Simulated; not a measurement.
# Ca2ScC: one candidate structure, part 3 of 3

Where does Ca2ScC go from the start given, LiRhO2 type (R-3m, No. 166)?

DFT PBE, scalar-relativistic, plane waves, PAW. Earlier steps stand in the parts before.

**4. Relaxing cell and atoms**


Input file input.yaml:

```yaml
crystal:
  lattice:
    - [1.7963963032, 1.0371498892, 9.3147267762]
    - [-1.7963963032, 1.0371498892, 9.3147267762]
    - [0.0, -2.0742997784, 9.3147267762]
  atoms:
    - { symbol: Ca, position: [0.2830994211, 0.2830994211, 0.2830994211] }
    - { symbol: Ca, position: [0.7169005789, 0.7169005789, 0.7169005789] }
    - { symbol: Sc, position: [0.5, 0.5, 0.5], spin: 0.66 }
    - { symbol: C, position: [0.0, 0.0, 0.0], spin: 0.75 }
basis:
  ecutwfc: 420
kpoints:
  mp_grid: { grid: [18, 18, 18] }
hamiltonian:
  xc: pbe
scf:
  occupations: { method: gaussian, width: 0.1 }
output:
  forces: true
  stress: true
  eigenvalues: true
  populations: true
magnetization:
  spin_polarized: true
relax:
  adjacent_minimum: "off"
  f_tol: 0.01
  max_steps: 80
  cell: { stress_tol: 0.05 }
```

On the command line:

```sh
> dft run input.yaml --threads 1 --pin off --max-ram 2560MiB --backend cpu --events-out ev --progress --plain --runs-dir out
```

What it wrote:

```text
Warning: RAYON_NUM_THREADS=1 ignored (pool sized by the plan → 1); use --threads N
basis.fft_grid_basis auto: the FFT boxes are laid along the combinations [[1, 0, -1], [0, 1, -1], [0, 0, 1]] of the cell's own vectors, 3.593, 3.593 and 9.543 Å long. The dense box has 25×25×64 points. Along the cell's own vectors, as sized, it would have 64×64×64, 6.55 times as many. Of the 12 symmetry operations that the crystal satisfies within crystal.symmetry.tolerance (time reversal apart; of a slab, those that keep its plane) the dense box along the cell's own vectors carries 12, and the one as laid loses 8 of those. basis.fft_grid_basis: typed keeps the cell's own vectors: state it where this run's energies or levels are differenced outside the engine with another run's, or held beside a run that keeps those vectors.
Engine: dft, x86_64-unknown-linux-gnu
Pseudopotentials: kind: paw
Pseudopotential: Ca, paw, valence charge 10, recommended cutoff 420 eV (normal), Ca.paw
Pseudopotential: Sc, paw, valence charge 11, recommended cutoff 420 eV (normal), Sc.paw
Pseudopotential: C, paw, valence charge 4, recommended cutoff 420 eV (normal), C.paw
Functional definition: PBE
  parameter kappa = 0.804
  parameter beta = 0.06672455060314922
  exchange = pbe_x(kappa = kappa, mu = beta*pi^2/3)
  correlation = pbe_c(beta = beta)
Crystal: 4 atoms, lattice volume = 104.127 Å³
Basis set: ecut = 420 eV, 1993 PW (Γ), FFT grids on a1−a3, a2−a3, a3, exchange–correlation on 50×50×128 points (8 copies of the dense FFT grid, shifted against one another)
Bands: 23, of which v1, the nominal top of the filled ones, is band 18 counted from 1 (17 counted from 0)
Symmetry: 12 space group operations
Space group: R-3m (ITA 166), of the structure as read, at distance tolerance 4.7e-5 Å
Magnetic group: BNS 166.97 (UNI 1327), of the structure as read, at distance tolerance 4.7e-5 Å
k-points: 580 of 5832
Non-local potential: Ca, projectors of the file, l = 0: 3, l = 1: 2, l = 2: 2
Non-local potential: Sc, projectors of the file, l = 0: 3, l = 1: 2, l = 2: 3, l = 3: 1
Non-local potential: C, projectors of the file, l = 0: 2, l = 1: 2, l = 2: 1
PAW form: soft (Blöchl's): semilocal exchange-correlation on the pseudo side does not see the compensation charge
PAW one-centre angular grid: Ca, 110 points (default); XC on 64 Gauss nodes
PAW one-centre angular grid: Sc, 590 points (default); XC on 64 Gauss nodes
PAW one-centre angular grid: C, 110 points (default); XC on 64 Gauss nodes
Initial density: superposition of atomic densities (chi_scale 0.1, normalization cell, long waves kept (reshape's long-wave potential 0.32 eV rms))
Starting moments: Σ|m| = 1.41 μB on 2 of 4 sites
Initial wavefunctions: pseudopotential atomic-orbital guess
Functional: x = pbe(κ = 0.804, μ = 0.2195149727645171), c = pbe(β = 0.06672455060314922)
SCF iter   1: F=—  HF=-6016.192094 eV  |F-HF|=—  |Δ(HF+E_count)|=         —  Δρ=2.45e-2 (↑2.45e-2 ↓1.73e-2)  dr2=8.36e0  dr2_m=7.58e-2  M=1.001 μB ∫|m|=1.033 μB  β_m=0.30  ethr=3.10e-3  ⟨swp⟩=7.6  Hψ=151544  notcnv=0
Mixer restart at iter 1: flushing history
preconditioner: auto → Kerker (q_TF=auto, 2.275 Å⁻¹)  [metal: Δε(μ)=0.001 eV  Ē_g=4.035 eV  σ=0.100 eV  W_gap=0.01  n_scr=24 (ndim 8)  ℏωp=12.1 eV  f_vac=0.000  D(μ)=4.90/eV (n_scr^D=44)]
spin=Collinear: Kerker preconditioning applied to the charge; magnetization (m = ρ↑ − ρ↓) channel mixes plain (no charge-response kernel on spin).
SCF iter   2: F=—  HF=-6017.495672 eV  |F-HF|=—  |Δ(HF+E_count)|=    1.30e0  Δρ=1.71e-2 (↑1.71e-2 ↓1.49e-2)  dr2=6.51e0  dr2_m=3.40e-2  M=1.017 μB ∫|m|=1.055 μB  β_m=0.65  ethr=3.10e-3  ⟨swp⟩=2.5  Hψ=41835  notcnv=0  defer=428
SCF iter   3: F=—  HF=-6017.518616 eV  |F-HF|=—  |Δ(HF+E_count)|=   2.29e-2  Δρ=1.14e-2 (↑1.14e-2 ↓1.05e-2)  dr2=1.12e0  dr2_m=4.03e-3  M=1.263 μB ∫|m|=1.282 μB  β_m=0.68  ethr=3.10e-3  ⟨swp⟩=5.3  Hψ=89006  notcnv=0  defer=415
SCF iter   4: F=—  HF=-6018.283407 eV  |F-HF|=—  |Δ(HF+E_count)|=   7.65e-1  Δρ=8.99e-3 (↑5.63e-3 ↓8.99e-3)  dr2=3.68e-1  dr2_m=2.40e-2  M=1.603 μB ∫|m|=1.620 μB  β_m=0.84  ethr=3.10e-3  ⟨swp⟩=2.5  Hψ=49332  notcnv=0  defer=96
SCF iter   5: F=—  HF=-6018.395725 eV  |F-HF|=—  |Δ(HF+E_count)|=   1.12e-1  Δρ=4.09e-3 (↑4.09e-3 ↓1.93e-3)  dr2=5.00e-2  dr2_m=5.11e-3  M=1.662 μB ∫|m|=1.695 μB  β_m=0.92  ethr=1.05e-3  ⟨swp⟩=3.6  Hψ=56559  notcnv=0  defer=51
SCF iter   6: F=—  HF=-6018.425786 eV  |F-HF|=—  |Δ(HF+E_count)|=         —  Δρ=1.84e-3 (↑1.84e-3 ↓1.82e-3)  dr2=5.34e-2  dr2_m=1.66e-3  M=1.895 μB ∫|m|=1.951 μB  β_m=0.92  ethr=1.43e-4  ⟨swp⟩=2.1  Hψ=45300  notcnv=0  defer=172
Mixer restart at iter 6: flushing history
SCF iter   7: F=—  HF=-6018.421560 eV  |F-HF|=—  |Δ(HF+E_count)|=   4.23e-3  Δρ=1.19e-3 (↑1.19e-3 ↓8.09e-4)  dr2=1.22e-2  dr2_m=2.85e-4  M=1.921 μB ∫|m|=1.988 μB  β_m=0.94  ethr=1.43e-4  ⟨swp⟩=2.2  Hψ=39483  notcnv=0  defer=130
SCF iter   8: F=—  HF=-6018.425454 eV  |F-HF|=—  |Δ(HF+E_count)|=   3.89e-3  Δρ=8.08e-4 (↑4.80e-4 ↓8.08e-4)  dr2=1.27e-3  dr2_m=3.37e-4  M=1.918 μB ∫|m|=1.994 μB  β_m=0.97  ethr=3.50e-5  ⟨swp⟩=2.0  Hψ=38975  notcnv=0  defer=176
SCF iter   9: F=—  HF=-6018.425739 eV  |F-HF|=—  |Δ(HF+E_count)|=   2.85e-4  Δρ=3.86e-4 (↑3.42e-4 ↓3.86e-4)  dr2=1.60e-4  dr2_m=1.15e-4  M=1.945 μB ∫|m|=2.021 μB  β_m=0.98  ethr=3.62e-6  ⟨swp⟩=2.0  Hψ=31394  notcnv=0  defer=180
SCF iter  10: F=—  HF=-6018.425967 eV  |F-HF|=—  |Δ(HF+E_count)|=   2.29e-4  Δρ=2.95e-4 (↑2.95e-4 ↓2.14e-4)  dr2=1.32e-4  dr2_m=5.17e-5  M=1.981 μB ∫|m|=2.059 μB  β_m=0.99  ethr=4.58e-7  ⟨swp⟩=2.0  Hψ=38993  notcnv=0  defer=180
SCF iter  11: F=—  HF=-6018.426117 eV  |F-HF|=—  |Δ(HF+E_count)|=   1.49e-4  Δρ=8.05e-5 (↑8.05e-5 ↓7.31e-5)  dr2=9.37e-6  dr2_m=3.32e-6  M=2.008 μB ∫|m|=2.090 μB  β_m=0.94  ethr=3.77e-7  ⟨swp⟩=2.2  Hψ=43052  notcnv=0  defer=183
SCF iter  12: F=—  HF=-6018.426132 eV  |F-HF|=—  |Δ(HF+E_count)|=   1.49e-5  Δρ=3.13e-5 (↑2.06e-5 ↓3.13e-5)  dr2=1.37e-5  dr2_m=1.38e-7  M=2.016 μB ∫|m|=2.099 μB  β_m=0.97  ethr=2.68e-8  ⟨swp⟩=2.2  Hψ=45528  notcnv=0  defer=183
SCF iter  13: F=—  HF=-6018.426133 eV  |F-HF|=—  |Δ(HF+E_count)|=   1.46e-6  Δρ=2.77e-5 (↑2.77e-5 ↓1.67e-5)  dr2=8.07e-7  dr2_m=3.63e-7  M=2.020 μB ∫|m|=2.103 μB  β_m=0.95  ethr=2.68e-8  ⟨swp⟩=2.0  Hψ=31273  notcnv=0  defer=183
SCF iter  14: F=—  HF=-6018.426134 eV  |F-HF|=—  |Δ(HF+E_count)|=   9.77e-7  Δρ=5.89e-6 (↑5.10e-6 ↓5.89e-6)  dr2=1.07e-7  dr2_m=1.86e-8  M=2.022 μB ∫|m|=2.105 μB  β_m=0.97  ethr=2.31e-9  ⟨swp⟩=2.0  Hψ=47626  notcnv=0  defer=184
SCF iter  15: F=—  HF=-6018.426134 eV  |F-HF|=—  |Δ(HF+E_count)|=   9.33e-8  Δρ=1.16e-6 (↑9.57e-7 ↓1.16e-6)  dr2=2.04e-8  dr2_m=1.60e-10  M=2.023 μB ∫|m|=2.107 μB  β_m=0.99  ethr=3.05e-10  ⟨swp⟩=2.5  Hψ=49249  notcnv=0  defer=184
iter 16 did not close the SCF: its close was put off until two iterations running show no level that it waits for move by more than its bar (scf_convergence_deferred on its scf_iter line)
SCF iter  16: F=-6018.426134 eV  HF=-6018.426134 eV  |F-HF|=3.92e-10  |Δ(HF+E_count)|=   1.40e-9  Δρ=3.59e-7 (↑3.59e-7 ↓3.38e-7)  dr2=7.36e-10  dr2_m=1.69e-11  M=2.023 μB ∫|m|=2.107 μB  β_m=0.97  ethr=5.84e-11  ⟨swp⟩=3.4  Hψ=82370  notcnv=0
iter 17 did not close the SCF: its close was put off until two iterations running show no level that it waits for move by more than its bar (scf_convergence_deferred on its scf_iter line)
SCF iter  17: F=-6018.426134 eV  HF=-6018.426134 eV  |F-HF|=1.46e-11  |Δ(HF+E_count)|=  8.82e-11  Δρ=1.83e-7 (↑1.18e-7 ↓1.83e-7)  dr2=7.89e-11  dr2_m=1.52e-11  M=2.023 μB ∫|m|=2.107 μB  β_m=0.99  ethr=2.10e-12  ⟨swp⟩=1.0  Hψ=72815  notcnv=0
iter 18 did not close the SCF: its close was put off until two iterations running show no level that it waits for move by more than its bar (scf_convergence_deferred on its scf_iter line)
SCF iter  18: F=-6018.426134 eV  HF=-6018.426134 eV  |F-HF|=7.28e-12  |Δ(HF+E_count)|=  6.37e-11  Δρ=5.08e-8 (↑4.87e-8 ↓5.08e-8)  dr2=3.42e-12  dr2_m=1.54e-12  M=2.023 μB ∫|m|=2.107 μB  β_m=0.99  ethr=1.00e-12  ⟨swp⟩=1.0  Hψ=61384  notcnv=0
SCF iter  19: F=-6018.426134 eV  HF=-6018.426134 eV  |F-HF|=0.00e0  |Δ(HF+E_count)|=  1.27e-11  Δρ=2.68e-8 (↑1.90e-8 ↓2.68e-8)  dr2=2.76e-12  dr2_m=2.80e-13  M=2.023 μB ∫|m|=2.107 μB  ethr=1.00e-12  ⟨swp⟩=1.0  Hψ=58000  notcnv=0
SCF 1 converged in 19 iterations: F = -6018.426134 eV  dr2 = 2.76e-12
relax step   1: F+E_penalty+E_count = -6018.42613426 eV  Δ(F+E_penalty+E_count) = +0.000e0 eV  max|allowed force component| = 4.914e-2 eV/Å  Δτ_max = 0.0000 Å  P = +0.120 GPa  Ω = 104.127 Å³  (19 SCF iters, dr2 threshold 1.00e-7 eV, accepted)
[... 21 lines left out ...]
relax step   2: F+E_penalty+E_count = -6018.42538857 eV  Δ(F+E_penalty+E_count) = +7.457e-4 eV  max|allowed force component| = 8.853e-2 eV/Å  Δτ_max = 0.0154 Å  P = -0.200 GPa  Ω = 104.245 Å³  energy of the carried Pulay correction = -4.116e-5 eV  (11 SCF iters, dr2 threshold 1.77e-7 eV, rejected (line search))
[... 20 lines left out ...]
relax step   3: F+E_penalty+E_count = -6018.42651695 eV  Δ(F+E_penalty+E_count) = -3.827e-4 eV  max|allowed force component| = 1.633e-3 eV/Å  Δτ_max = 0.0055 Å  P = +0.000 GPa  Ω = 104.178 Å³  energy of the carried Pulay correction = -1.759e-5 eV  (15 SCF iters, accepted)
[... 14 lines left out ...]
relax step   4: F+E_penalty+E_count = -6018.42653866 eV  Δ(F+E_penalty+E_count) = -2.171e-5 eV  max|allowed force component| = 1.630e-3 eV/Å  Δτ_max = 0.0000 Å  P = +0.000 GPa  Ω = 104.178 Å³  stress off target by 1.91e-2 GPa  SCF on the basis re-selected at this cell (its energy is not comparable with the rows above)  (9 SCF iters)
basis re-selected at this cell: Δ(F+E_penalty+E_count) = -2.171e-5 eV, ΔP = +0.000 GPa vs the last step (what re-selecting the basis moved, of the pressure what is left beyond the Pulay correction that the steps carried, after the strain that the cell walked since its last selection, with what the two solves' SCF thresholds leave and, on support functions, any second-order correction that the steps lacked; it is no measure of the basis error at this ecutwfc). This SCF's stress stands 1.91e-2 GPa from its target on what of the cell is left free (relax.cell.stress_tol is 5.00e-2 GPa) and its largest allowed force component is 1.63e-3 eV/Å (relax.f_tol is 1.00e-2 eV/Å): within both
SCF converged after 9 iterations
Magnetization: 2.0173 μB (18.5086 up, 16.4914 down)
Absolute magnetization: 2.1023 μB (∫|ρ↑−ρ↓|, with the PAW one-centre terms)
Spin contamination: 0.0367 ħ² per cell (⟨S²⟩ above its minimum at these occupations)
Per-site moments (μB) at R_I (Å): [(0.05000666869156229, 1.0345582025771718), (0.05000666869156221, 1.034558202577173), (0.6320548726237357, 1.4811252778875197), (0.7010021555920646, 1.0345582025771718)]
Free energy (F): -6018.426539 eV
Harris-Foulkes:  -6018.426539 eV  (|F-HF|=1.36e-11)
Internal energy: -6018.402770 eV  (E = F + TS)
E sigma→0 (E₀):  -6018.414654 eV
Entropy (-TS):   -0.023769 eV (-5.942 meV/atom)
Fermi energy:    6.413697 eV
--- Per-component energies (eV) ---
  E_band       = -489.225604
  E_kinetic    = 899.477827
  E_local      = -2738.748845  (includes V_loc(G=0)·N_el)
  E_nonlocal   = 238.367284
  E_hartree    = 945.065509
  E_xc         = -424.550367
  E_vxc        = -527.950580  (∫ρ·V_xc dr)
  E_paw        = -2770.438557  (= ΣΔE_a)
  E_vpaw       = -250.502300  (= ΣTr[D̂ρ^β])
  E_aug_tail   = 0.000003  (compensation charges beyond the density's cutoff)
  E_ewald      = -2167.575622
  E_smearing   = -0.023769  (= −TS)
  E_closure    = 0.000000  (closes the sum)
  Σ components = -6018.426539   (vs F -6018.426539, Δ=0.00e0)
--- Forces (eV/Å), atoms counted from 1 ---
  atom   1  Ca     0.00000000     0.00000000     0.00162974
  atom   2  Ca    -0.00000000    -0.00000000    -0.00162974
  atom   3  Sc    -0.00000000     0.00000000    -0.00000000
  atom   4  C      0.00000000    -0.00000000    -0.00000000
  max |Σ_I F_I| component: 2.31e-18 eV/Å
--- Stress (GPa, compression-positive) ---
       -0.008878      -0.000000      -0.000000
       -0.000000      -0.008878      -0.000000
       -0.000000      -0.000000       0.019121
  P = ⅓ Tr σ = 0.0005 GPa (0.005 kbar)
--- Band table (eV; the first three rows and the last of 1160) ---
  k-point 0 ↑: bands = ["-44.2085", "-33.5957", "-33.5635", "-22.8646", "-22.7058", "-22.7058", "-14.8067", "-14.5381", "-14.5272", "-14.5272", "-14.5024", "-14.5024", "-2.7528", "2.4836", "3.5737", "6.0480", "6.0480", "6.1057", "6.1190", "7.3233", "7.3233", "8.0270", "8.0270"]
  k-point 1 ↑: bands = ["-44.2081", "-33.5946", "-33.5628", "-22.8641", "-22.7091", "-22.7066", "-14.8043", "-14.5468", "-14.5303", "-14.5282", "-14.5104", "-14.5034", "-2.7318", "2.5325", "3.6235", "5.8735", "6.0446", "6.0993", "6.2459", "7.2850", "7.3565", "8.0170", "8.0283"]
  k-point 2 ↑: bands = ["-44.2072", "-33.5912", "-33.5607", "-22.8629", "-22.7185", "-22.7089", "-14.7975", "-14.5736", "-14.5389", "-14.5346", "-14.5274", "-14.5065", "-2.6716", "2.6781", "3.7672", "5.6153", "6.0336", "6.0899", "6.3721", "7.1784", "7.4541", "7.9884", "8.0228"]
  k-point 579 ↓: bands = ["-43.7968", "-33.5481", "-33.5167", "-22.5188", "-22.2552", "-22.2552", "-14.7355", "-14.4834", "-14.4815", "-14.4815", "-14.4563", "-14.4563", "-1.8415", "2.7906", "4.5432", "5.3389", "6.8722", "7.0057", "7.0057", "7.8423", "7.8423", "8.5477", "8.5477"]
--- Relaxed structure (3 steps of the walk, 2 accepted, 1 SCFs on fresh bases) ---
  F+E_penalty+E_count = -6018.42653866 eV   max|allowed force component| = 1.630e-3 eV/Å   (the final SCF, on the basis selected at the relaxed cell)
  cell:  # Å, volume = 104.1777 Å³
    - [1.7953033671363883, 1.0365188822932347, 9.330579232632319]
    - [-1.7953033671363883, 1.0365188822932347, 9.330579232632319]
    - [-1.6288984474673849e-34, -2.0730377645864695, 9.330579232632319]
  atoms:
    - { symbol: Ca, position: [0.2829033619488059, 0.2829033619488059, 0.2829033619488059] }
    - { symbol: Ca, position: [0.7170966380511943, 0.7170966380511943, 0.7170966380511943] }
    - { symbol: Sc, position: [0.5, 0.5, 0.5] }
    - { symbol: C, position: [3.8605223668013156e-36, -3.538136141777172e-36, -3.2238622502414406e-37] }
--- Löwdin populations: 4 sites ---
  site symbol       q [e]    m [muB]
     0     Ca      8.6936    -0.0021
     1     Ca      8.6936    -0.0021
     2     Sc     10.9208     0.7948
     3      C      5.7098     0.9839
  spilling = 0.028062 (of n_electrons = 35.000000)
```

It took 7.1 min on 1 thread of Intel Xeon 6975P-C (Granite Rapids), shared host; peak memory 2 GiB.

Relaxation path:

| step | energy from step 1 (eV/cell) | largest force component (eV/Å) | pressure (GPa) | volume (Å³) |
| --- | --- | --- | --- | --- |
| 1 | 0.0000 | 0.0491 | 0.12 | 104.13 |
| 2 | 0.0007 | 0.0885 | -0.20 | 104.25 |
| 3 | -0.0004 | 0.0016 | 0.00 | 104.18 |
| 4 | -0.0004 | 0.0016 | 0.00 | 104.18 |

Step 1 is the start. Step 4 repeats the geometry before it on a plane-wave basis chosen anew for that cell, so its energy need not be comparable with the rows above. Step 2 was tried and not accepted.

Lengths and angles in the start's conventional setting:

|  | before | after | change |
| --- | --- | --- | --- |
| a (Å) | 3.593 | 3.591 | -0.1 % |
| b (Å) | 3.593 | 3.591 | -0.1 % |
| c (Å) | 27.944 | 27.992 | +0.2 % |
| volume (Å³/atom) | 26.03 | 26.04 | 0.0 % |
| shortest distance (Å) | 2.505 | 2.508 | +0.1 % |
| space group (0.01 Å) | R-3m | R-3m | same |

Forces and stress were held to the start's 12 operations: a distortion of lower symmetry was not tested.

Site by site:

| atom | moment in the atom's sphere (μB) | Löwdin electrons |
| --- | --- | --- |
| Ca1 | 0.05 | 8.69 |
| Ca2 | 0.05 | 8.69 |
| Sc3 | 0.63 | 10.92 |
| C4 | 0.70 | 5.71 |

The Löwdin counts miss 0.98 of the 35 electrons, which the atomic orbitals do not span, so they are no charges.

**5. Results**

The summary covers parts 1 to 3. Changes of volume or cell count from the first structure of part 1.

Formation energies count from the elements, computed with the same settings in runs not shown here.

```
                          quantity                                                                        value
               cell (conventional)  a = 3.591 Å, b = 3.591 Å, c = 27.992 Å, α = 90.00°, β = 90.00°, γ = 120.00°
                       space group                                                               R-3m (No. 166)
                            volume                                                                26.04 Å³/atom
                   gap on the mesh                                                                 none (metal)
formation energy from the elements                                                               +0.516 eV/atom
                    largest moment                                                                      0.70 μB
```

The space group stayed R-3m, and from the first guess the volume went from 20.97 to 26.04 Å³/atom. The formation energy of +0.52 eV/atom is positive, so the elements lie lower than this structure; another structure of the compound can lie lower.
